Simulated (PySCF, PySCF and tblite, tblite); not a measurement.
**C7H9FO: a path driven as rotation about a bond, and NMR exchange**

Aim: the barrier and rate of rotation about a bond in C7H9FO (`C=C/C(=C/OC)C(=C)F`), and what it does to NMR lines.

Computed with tblite 0.8.0 (tight binding) and PySCF 2.14.0 (DFT, with response routines of our own); each step states its level. Atoms count from 0 throughout.

## 1. The starting structure

18 atoms, charge 0, multiplicity 1; geometry from: force field or distance geometry start.

Bonds of the start (Å): C0–C1 1.32, C0–H10 1.10, C0–H9 1.08, C1–C2 1.48, C1–H11 1.10, C2–C3 1.33, C2–C6 1.46, C3–H12 1.09, C3–O4 1.38, C5–H13 1.10, C5–H14 1.09, C5–H15 1.08, C6–C7 1.34, C6–F8 1.36, C7–H16 1.08, C7–H17 1.09, O4–C5 1.42.

## 2. GFN2-xTB relaxation, start minimum

The job: settings as JSON, then the geometry in Å.

```
{"job": {"xc": "GFN2-xTB", "basis": "xTB", "kind": "relax"}, "charge": 0, "multiplicity": 1}
C     -2.312000     0.754800    -1.616100
C     -1.742200    -0.031300    -0.716600
C     -0.364600     0.126800    -0.194000
C      0.279600    -0.987100     0.149000
O      1.532000    -1.019100     0.724700
C      2.267700    -2.169000     0.318200
C      0.282000     1.427200    -0.019200
C     -0.296400     2.522400     0.491400
F      1.585900     1.513200    -0.379000
H     -1.812300     1.605900    -2.052200
H     -3.337600     0.559900    -1.950900
H     -2.305900    -0.887200    -0.321200
H     -0.162700    -1.980100     0.071500
H      3.283900    -2.086800     0.737400
H      1.808300    -3.072300     0.715200
H      2.354500    -2.220700    -0.757800
H      0.268300     3.437200     0.592200
H     -1.337200     2.512600     0.812500
```

On the command line:

```console
> OMP_NUM_THREADS=1 python ens_run.py task.json out
```

This one command runs the whole study; its stages follow in the order run.

The program printed:

```text
step      E/eV     max force
  0    -769.59113    1.588
  1    -769.64511    0.783
  2    -769.66452    0.366
  3    -769.67708    0.258
  4    -769.68669    0.280
  5    -769.69026    0.173
  6    -769.69424    0.197
  7    -769.69975    0.246
  8    -769.70332    0.157
  9    -769.70602    0.171
 10    -769.70878    0.187
 11    -769.71256    0.215
 12    -769.71750    0.166
 13    -769.72194    0.129
 14    -769.72578    0.153
 15    -769.72975    0.206
 16    -769.73312    0.162
 17    -769.73550    0.115
 18    -769.73746    0.108
 19    -769.73964    0.152
 20    -769.74215    0.142
 21    -769.74453    0.130
 22    -769.74648    0.129
 23    -769.74833    0.141
 24    -769.75043    0.141
 25    -769.75283    0.135
 26    -769.75532    0.111
 27    -769.75756    0.127
 28    -769.75938    0.150
 29    -769.76103    0.113
 30    -769.76282    0.098
 31    -769.76473    0.084
 32    -769.76653    0.114
 33    -769.76812    0.094
 34    -769.76969    0.093
 35    -769.77151    0.105
 36    -769.77352    0.121
 37    -769.77526    0.117
 38    -769.77639    0.086
 39    -769.77712    0.066
 40    -769.77782    0.064
 41    -769.77851    0.068
 42    -769.77911    0.065
 43    -769.77963    0.070
 44    -769.78025    0.078
 45    -769.78108    0.080
 46    -769.78223    0.071
 47    -769.78304    0.070
 48    -769.78388    0.077
 49    -769.78475    0.097
 50    -769.78566    0.081
 51    -769.78641    0.063
 52    -769.78699    0.049
 53    -769.78746    0.045
 54    -769.78784    0.049
 55    -769.78817    0.042
 56    -769.78850    0.039
 57    -769.78886    0.045
 58    -769.78918    0.040
 59    -769.78942    0.037
 60    -769.78961    0.041
 61    -769.78982    0.048
 62    -769.79007    0.054
 63    -769.79028    0.031
 64    -769.79040    0.026
 65    -769.79047    0.027
 66    -769.79061    0.035
 67    -769.79078    0.041
 68    -769.79096    0.037
 69    -769.79114    0.032
 70    -769.79132    0.038
 71    -769.79149    0.041
 72    -769.79165    0.029
 73    -769.79179    0.034
 74    -769.79197    0.047
 75    -769.79219    0.041
 76    -769.79244    0.048
 77    -769.79264    0.035
 78    -769.79283    0.035
 79    -769.79305    0.056
 80    -769.79331    0.057
 81    -769.79357    0.039
 82    -769.79376    0.035
 83    -769.79392    0.039
 84    -769.79410    0.038
 85    -769.79431    0.043
 86    -769.79451    0.028
 87    -769.79466    0.037
 88    -769.79481    0.034
 89    -769.79496    0.028
 90    -769.79511    0.024
 91    -769.79518    0.024
 92    -769.79527    0.027
 93    -769.79535    0.034
 94    -769.79543    0.021
 95    -769.79549    0.016
 96    -769.79555    0.021
 97    -769.79562    0.031
 98    -769.79570    0.032
 99    -769.79576    0.017
100    -769.79581    0.018
101    -769.79584    0.019
102    -769.79588    0.025
103    -769.79592    0.019
104    -769.79596    0.017
105    -769.79600    0.018
106    -769.79605    0.020
107    -769.79612    0.025
108    -769.79618    0.019
109    -769.79624    0.020
110    -769.79628    0.018
111    -769.79631    0.013
112    -769.79634    0.010
113    -769.79635    0.008
114    -769.79637    0.009
115    -769.79638    0.008
116    -769.79638    0.007
117    -769.79639    0.007
118    -769.79640    0.007
119    -769.79641    0.008
120    -769.79641    0.005
121    -769.79641    0.004
122    -769.79642    0.004
123    -769.79642    0.005
124    -769.79643    0.006
125    -769.79643    0.005
126    -769.79644    0.005
127    -769.79644    0.006
128    -769.79645    0.006
129    -769.79646    0.007
130    -769.79647    0.009
131    -769.79648    0.009
132    -769.79649    0.010
133    -769.79650    0.011
134    -769.79653    0.012
135    -769.79655    0.013
136    -769.79657    0.009
137    -769.79659    0.009
138    -769.79660    0.014
139    -769.79662    0.013
140    -769.79664    0.014
141    -769.79665    0.009
142    -769.79666    0.006
143    -769.79667    0.007
144    -769.79668    0.007
145    -769.79669    0.007
146    -769.79670    0.008
147    -769.79671    0.008
148    -769.79672    0.009
149    -769.79673    0.006
150    -769.79674    0.006
151    -769.79674    0.006
152    -769.79675    0.005
153    -769.79675    0.005
154    -769.79676    0.004
155    -769.79676    0.004
156    -769.79676    0.005
157    -769.79677    0.006
158    -769.79678    0.007
159    -769.79678    0.005
160    -769.79678    0.005
161    -769.79679    0.005
162    -769.79679    0.007
163    -769.79680    0.008
164    -769.79681    0.006
165    -769.79681    0.007
166    -769.79683    0.009
167    -769.79684    0.008
168    -769.79684    0.008
169    -769.79685    0.006
170    -769.79685    0.003
171    -769.79685    0.004
172    -769.79685    0.003
```

Gain 0.206 eV; displacement 0.36 Å root mean square.

## 3. Relaxed scan, rotation

The job: settings as JSON, then the geometry in Å.

```
{"job": {"xc": "GFN2-xTB", "basis": "xTB", "coordinate": [["t", [1, 2, 6, 7], 0.25], ["t", [1, 2, 6, 8], 0.25], ["t", [3, 2, 6, 7], 0.25], ["t", [3, 2, 6, 8], 0.25]], "kind": "drive"}, "charge": 0, "multiplicity": 1}
C     -2.451064     0.925383    -1.364186
C     -1.697357    -0.043971    -0.857201
C     -0.335646     0.091978    -0.366251
C      0.389506    -1.016289    -0.112643
O      1.644101    -0.978550     0.373403
C      2.295476    -2.217004     0.516280
C      0.252728     1.422346    -0.161353
C     -0.309220     2.464159     0.430978
F      1.517816     1.549134    -0.633480
H     -2.100315     1.938817    -1.451809
H     -3.447096     0.727865    -1.720247
H     -2.087750    -1.053296    -0.817913
H     -0.039201    -2.000223    -0.281036
H      3.261918    -2.004031     0.968916
H      1.728444    -2.892188     1.166125
H      2.448890    -2.698812    -0.454918
H      0.219108     3.395142     0.531619
H     -1.299095     2.395859     0.838859
```

The program printed:

```text
point  coordinate     E/eV
  0    -30.300     -769.78068
  1    -15.200     -769.76336
  2     -0.000     -769.75518
  3     15.100     -769.76704
  4     30.200     -769.78964
  5     45.000     -769.80739
  6     59.800     -769.80467
  7     74.600     -769.78490
  8     89.800     -769.75785
  9    105.100     -769.75760
 10    120.000     -769.80833
 11    134.800     -769.80896
```

The highest point is number 2, 0.6 kcal/mol above the first.

## 4. Nudged elastic band, leg 1

The job, as its differences from that of step 3:

```diff
@@ -1,2 +1,2 @@
-{"job": {"xc": "GFN2-xTB", "basis": "xTB", "coordinate": [["t", [1, 2, 6, 7], 0.25], ["t", [1, 2, 6, 8], 0.25], ["t", [3, 2, 6, 7], 0.25], ["t", [3, 2, 6, 8], 0.25]], "kind": "drive"}, "charge": 0, "multiplicity": 1}
+{"job": {"xc": "GFN2-xTB", "basis": "xTB", "kind": "neb"}, "charge": 0, "multiplicity": 1}
 C     -2.451064     0.925383    -1.364186
```

The program printed:

```text
image   E - E0 / eV
  0       0.0000
  1       0.0242
  2       0.0367
  3       0.0416
  4       0.0227
  5       0.0005
  6      -0.0160
```

The highest point is number 3, 1.0 kcal/mol above the first.

## 5. Saddle search, leg 1

The job: settings as JSON, then the geometry in Å.

```
{"job": {"xc": "GFN2-xTB", "basis": "xTB", "kind": "saddle"}, "charge": 0, "multiplicity": 1}
C     -2.477377     0.900785    -1.331050
C     -1.716728    -0.097344    -0.892752
C     -0.412984     0.072795    -0.280847
C      0.308008    -0.986209     0.121164
O      1.535366    -0.877796     0.675529
C      2.233516    -2.087830     0.861198
C      0.126868     1.446434    -0.156853
C      0.063183     2.238825     0.894945
F      0.721970     1.896768    -1.292163
H     -2.163723     1.928622    -1.258225
H     -3.435723     0.721019    -1.784221
H     -2.054800    -1.121470    -0.987100
H     -0.087177    -1.992554     0.012439
H      3.173136    -1.830373     1.346311
H      1.672885    -2.781408     1.497653
H      2.443712    -2.572346    -0.097430
H      0.495284     3.223727     0.876521
H     -0.425416     1.918356     1.794882
```

The program printed:

```text
step      E/eV     max force
  0    -769.75523   0.0462
  1    -769.75687   0.0955
  2    -769.75701   0.0281
  3    -769.75766   0.0317
  4    -769.75740   0.0653
  5    -769.75771   0.0115
  6    -769.75766   0.0124
  7    -769.75762   0.0259
  8    -769.75766   0.0022
lowest wavenumbers (cm-1): -45.0 57.1 94.4 104.6 146.7 161.0
```

Point group C1; 1 imaginary mode, 45i cm⁻¹, carried by F8, C7, H17. Steps downhill from it reached both ends.

## 6. Nudged elastic band, leg 2

The job: settings as JSON, then the geometry in Å.

```
{"job": {"xc": "GFN2-xTB", "basis": "xTB", "kind": "neb"}, "charge": 0, "multiplicity": 1}
C     -2.611547     0.787449    -1.620135
C     -1.681857    -0.109300    -1.311584
C     -0.454641     0.151991    -0.571510
C      0.252690    -0.892956    -0.098816
O      1.389692    -0.773872     0.620262
C      2.088927    -1.972513     0.865789
C      0.003938     1.528868    -0.360286
C      0.591288     2.026717     0.716294
F     -0.195783     2.353059    -1.422611
H     -2.529565     1.825727    -1.351465
H     -3.495376     0.505789    -2.165959
H     -1.825907    -1.144949    -1.593983
H     -0.094570    -1.905675    -0.281561
H      2.929320    -1.711281     1.506051
H      1.455326    -2.705293     1.376456
H      2.464998    -2.410594    -0.064415
H      0.907014     3.054170     0.747244
H      0.763499     1.415473     1.579315
```

The program printed:

```text
image   E - E0 / eV
  0       0.0000
  1       0.0119
  2       0.0385
  3       0.0637
  4       0.0391
  5       0.0096
  6      -0.0000
```

The highest point is number 3, 1.5 kcal/mol above the first.

## 7. Saddle search, leg 2

The job: settings as JSON, then the geometry in Å.

```
{"job": {"xc": "GFN2-xTB", "basis": "xTB", "kind": "saddle"}, "charge": 0, "multiplicity": 1}
C     -2.635596     0.676005    -1.562146
C     -1.600544    -0.076000    -1.204603
C     -0.480197     0.239347    -0.317205
C      0.252730    -0.819939     0.095889
O      1.316470    -0.770487     0.926111
C      1.948520    -2.004107     1.186075
C     -0.137541     1.606651     0.066724
C      0.952216     2.032703     0.695817
F     -1.033595     2.561253    -0.293032
H     -2.802865     1.676966    -1.213544
H     -3.372873     0.285982    -2.243750
H     -1.552289    -1.085228    -1.598009
H     -0.030760    -1.814184    -0.235692
H      2.754337    -1.795520     1.887588
H      1.254733    -2.722255     1.634526
H      2.366738    -2.432480     0.269417
H      1.076533     3.081183     0.901245
H      1.723983     1.360113     1.004590
```

The program printed:

```text
step      E/eV     max force
  0    -769.74914   0.0450
  1    -769.75248   0.0996
  2    -769.75129   0.0352
  3    -769.75294   0.0773
  4    -769.75226   0.0154
  5    -769.75295   0.0163
  6    -769.75350   0.0096
  7    -769.75395   0.0338
  8    -769.75374   0.0060
  9    -769.75401   0.0107
 10    -769.75421   0.0121
 11    -769.75439   0.0070
 12    -769.75457   0.0196
 13    -769.75471   0.0237
 14    -769.75483   0.0237
 15    -769.75492   0.0224
 16    -769.75497   0.0091
 17    -769.75499   0.0062
 18    -769.75499   0.0030
lowest wavenumbers (cm-1): -68.1 31.7 70.4 140.7 162.0 251.0
```

Point group Cs; 1 imaginary mode, 68i cm⁻¹, carried by F8, C0, C7, H9. Steps downhill from it reached both ends.

## 8. Shieldings, start: B3LYP/pcSseg-1

The job: settings as JSON, then the geometry in Å.

```
{"job": {"kind": "nmr", "xc": "B3LYP", "basis": "pcSseg-1", "pop": false}, "charge": 0, "multiplicity": 1}
C     -2.451064     0.925383    -1.364186
C     -1.697357    -0.043971    -0.857201
C     -0.335646     0.091978    -0.366251
C      0.389506    -1.016289    -0.112643
O      1.644101    -0.978550     0.373403
C      2.295476    -2.217004     0.516280
C      0.252728     1.422346    -0.161353
C     -0.309220     2.464159     0.430978
F      1.517816     1.549134    -0.633480
H     -2.100315     1.938817    -1.451809
H     -3.447096     0.727865    -1.720247
H     -2.087750    -1.053296    -0.817913
H     -0.039201    -2.000223    -0.281036
H      3.261918    -2.004031     0.968916
H      1.728444    -2.892188     1.166125
H      2.448890    -2.698812    -0.454918
H      0.219108     3.395142     0.531619
H     -1.299095     2.395859     0.838859
```

The program printed:

```text
coarse grid: 15360 points
cycle   1  E = -446.9100584194  dE =  1.271e+00  |g| = 7.623e-01  |ddm| = 3.940e+00
cycle   2  E = -446.7873857168  dE =  1.227e-01  |g| = 1.115e+00  |ddm| = 1.602e+00
cycle   3  E = -447.0189150782  dE = -2.315e-01  |g| = 1.555e-01  |ddm| = 1.022e+00
cycle   4  E = -447.0241909796  dE = -5.276e-03  |g| = 5.762e-02  |ddm| = 2.074e-01
cycle   5  E = -447.0249101307  dE = -7.192e-04  |g| = 2.272e-02  |ddm| = 6.967e-02
cycle   6  E = -447.0250279726  dE = -1.178e-04  |g| = 3.787e-03  |ddm| = 1.851e-02
cycle   7  E = -447.0250308771  dE = -2.905e-06  |g| = 1.266e-03  |ddm| = 3.432e-03
final grid: 149616 points
cycle   8  E = -447.1117352059  dE = -4.839e-05  |g| = 7.817e-03  |ddm| = 3.755e-02
cycle   9  E = -447.1117222760  dE =  1.293e-05  |g| = 1.148e-02  |ddm| = 1.463e-02
cycle  10  E = -447.1117476451  dE = -2.537e-05  |g| = 2.138e-03  |ddm| = 1.019e-02
cycle  11  E = -447.1117486255  dE = -9.805e-07  |g| = 3.223e-04  |ddm| = 2.272e-03
cycle  12  E = -447.1117486408  dE = -1.524e-08  |g| = 2.044e-04  |ddm| = 4.869e-04
cycle  13  E = -447.1117486513  dE = -1.051e-08  |g| = 3.627e-05  |ddm| = 2.177e-04
cycle  14  E = -447.1117486516  dE = -2.661e-10  |g| = 1.675e-05  |ddm| = 4.643e-05
converged SCF energy = -447.1117486516

GIAO shielding tensors (ppm)
atom      isotropic    diamagn.    paramagn.     s11        s22        s33       span
  0 C       64.044     253.660    -189.616    -45.316     69.631    167.816    213.132
  1 C       41.181     250.800    -209.619    -76.010     50.923    148.630    224.640
  2 C       59.704     263.606    -203.902    -21.584     63.798    136.899    158.483
  3 C       21.559     253.860    -232.302    -53.180     42.108     75.748    128.927
  4 O      212.992     399.266    -186.275     93.353    246.065    299.557    206.204
  5 C      120.447     241.189    -120.743     86.716     94.689    179.934     93.218
  6 C        8.589     246.472    -237.883    -98.907     56.639     68.034    166.940
  7 C       80.744     259.808    -179.064    -19.096    102.518    158.812    177.908
  8 F      260.347     478.435    -218.087    172.656    281.080    327.306    154.650
  9 H       26.146      32.640      -6.494     23.259     24.783     30.397      7.138
 10 H       26.638      28.166      -1.528     24.314     25.851     29.749      5.436
 11 H       25.652      32.553      -6.902     23.820     24.113     29.023      5.203
 12 H       25.591      34.887      -9.296     23.062     24.187     29.523      6.460
 13 H       27.704      27.555       0.149     23.884     25.956     33.272      9.388
 14 H       28.071      28.333      -0.262     24.793     25.848     33.572      8.779
 15 H       27.995      27.797       0.197     24.574     25.747     33.663      9.088
 16 H       26.700      30.264      -3.564     23.567     25.930     30.603      7.035
 17 H       27.262      34.031      -6.769     24.332     26.306     31.148      6.817
```

It took 52 s on 1 thread of AMD EPYC, shared host.

In short: HOMO -5.80 eV, LUMO -0.93 eV; dipole 2.90 D.

## 9. Shieldings, saddle of leg 2: B3LYP/pcSseg-1

The job: settings as JSON, then the geometry in Å.

```
{"job": {"kind": "nmr", "xc": "B3LYP", "basis": "pcSseg-1", "pop": false}, "charge": 0, "multiplicity": 1}
C     -2.586676     0.695888    -1.646915
C     -1.660483    -0.095637    -1.117557
C     -0.491978     0.236886    -0.303415
C      0.260237    -0.819124     0.086048
O      1.379187    -0.759782     0.838403
C      1.994426    -1.997276     1.119061
C     -0.141983     1.604244     0.074472
C      0.888384     2.021684     0.802346
F     -0.979098     2.573189    -0.377834
H     -2.603595     1.763510    -1.540894
H     -3.388210     0.269471    -2.227030
H     -1.752730    -1.161641    -1.295681
H     -0.039381    -1.817049    -0.219321
H      2.870183    -1.774497     1.725759
H      1.323052    -2.655866     1.679112
H      2.308643    -2.501416     0.199684
H      1.010920     3.073033     0.995506
H      1.609104     1.344383     1.208255
```

The program printed:

```text
coarse grid: 15360 points
cycle   1  E = -446.9082038615  dE =  1.270e+00  |g| = 7.580e-01  |ddm| = 4.009e+00
cycle   2  E = -446.7713158871  dE =  1.369e-01  |g| = 1.121e+00  |ddm| = 1.610e+00
cycle   3  E = -447.0177809463  dE = -2.465e-01  |g| = 1.601e-01  |ddm| = 1.035e+00
cycle   4  E = -447.0237666357  dE = -5.986e-03  |g| = 5.770e-02  |ddm| = 2.080e-01
cycle   5  E = -447.0245045042  dE = -7.379e-04  |g| = 2.261e-02  |ddm| = 6.608e-02
cycle   6  E = -447.0246177308  dE = -1.132e-04  |g| = 3.801e-03  |ddm| = 1.820e-02
cycle   7  E = -447.0246208077  dE = -3.077e-06  |g| = 1.044e-03  |ddm| = 3.389e-03
final grid: 149616 points
cycle   8  E = -447.1122978017  dE = -4.609e-05  |g| = 7.561e-03  |ddm| = 3.938e-02
cycle   9  E = -447.1122857090  dE =  1.209e-05  |g| = 1.114e-02  |ddm| = 1.385e-02
cycle  10  E = -447.1123094750  dE = -2.377e-05  |g| = 2.015e-03  |ddm| = 9.146e-03
cycle  11  E = -447.1123103329  dE = -8.579e-07  |g| = 3.320e-04  |ddm| = 1.928e-03
cycle  12  E = -447.1123103504  dE = -1.752e-08  |g| = 1.894e-04  |ddm| = 5.155e-04
cycle  13  E = -447.1123103589  dE = -8.480e-09  |g| = 3.326e-05  |ddm| = 1.970e-04
cycle  14  E = -447.1123103591  dE = -2.361e-10  |g| = 1.238e-05  |ddm| = 3.576e-05
converged SCF energy = -447.1123103591

GIAO shielding tensors (ppm)
atom      isotropic    diamagn.    paramagn.     s11        s22        s33       span
  0 C       61.142     251.497    -190.355    -44.060     64.400    163.086    207.146
  1 C       42.230     250.809    -208.579    -68.814     60.213    135.290    204.104
  2 C       63.329     260.947    -197.618    -13.569     56.870    146.687    160.256
  3 C       19.299     258.194    -238.894    -54.775     40.584     72.089    126.863
  4 O      207.524     400.563    -193.039     82.949    242.279    297.343    214.395
  5 C      119.997     241.676    -121.679     86.561     93.577    179.854     93.293
  6 C        8.132     247.962    -239.829    -91.738     56.436     59.699    151.437
  7 C       80.031     260.585    -180.553    -14.512    100.103    154.503    169.015
  8 F      279.776     478.487    -198.711    200.246    303.998    335.085    134.839
  9 H       25.736      32.251      -6.516     22.302     24.497     30.408      8.106
 10 H       26.655      27.704      -1.050     24.583     25.525     29.856      5.274
 11 H       26.037      32.961      -6.924     23.473     24.499     30.138      6.665
 12 H       25.510      35.747     -10.238     22.614     23.361     30.554      7.940
 13 H       27.724      28.000      -0.276     24.007     26.001     33.164      9.157
 14 H       27.984      28.562      -0.578     24.717     25.766     33.468      8.751
 15 H       27.983      28.560      -0.577     24.719     25.766     33.466      8.747
 16 H       26.702      29.296      -2.593     24.631     25.008     30.468      5.837
 17 H       26.229      35.424      -9.195     22.509     25.869     30.307      7.797
```

Wall time 51 s (1 thread of AMD EPYC, shared host); peak memory 0.94 GiB.

This run: HOMO -5.73 eV, LUMO -1.12 eV; dipole 4.12 D.

[end of part 1 of 3]
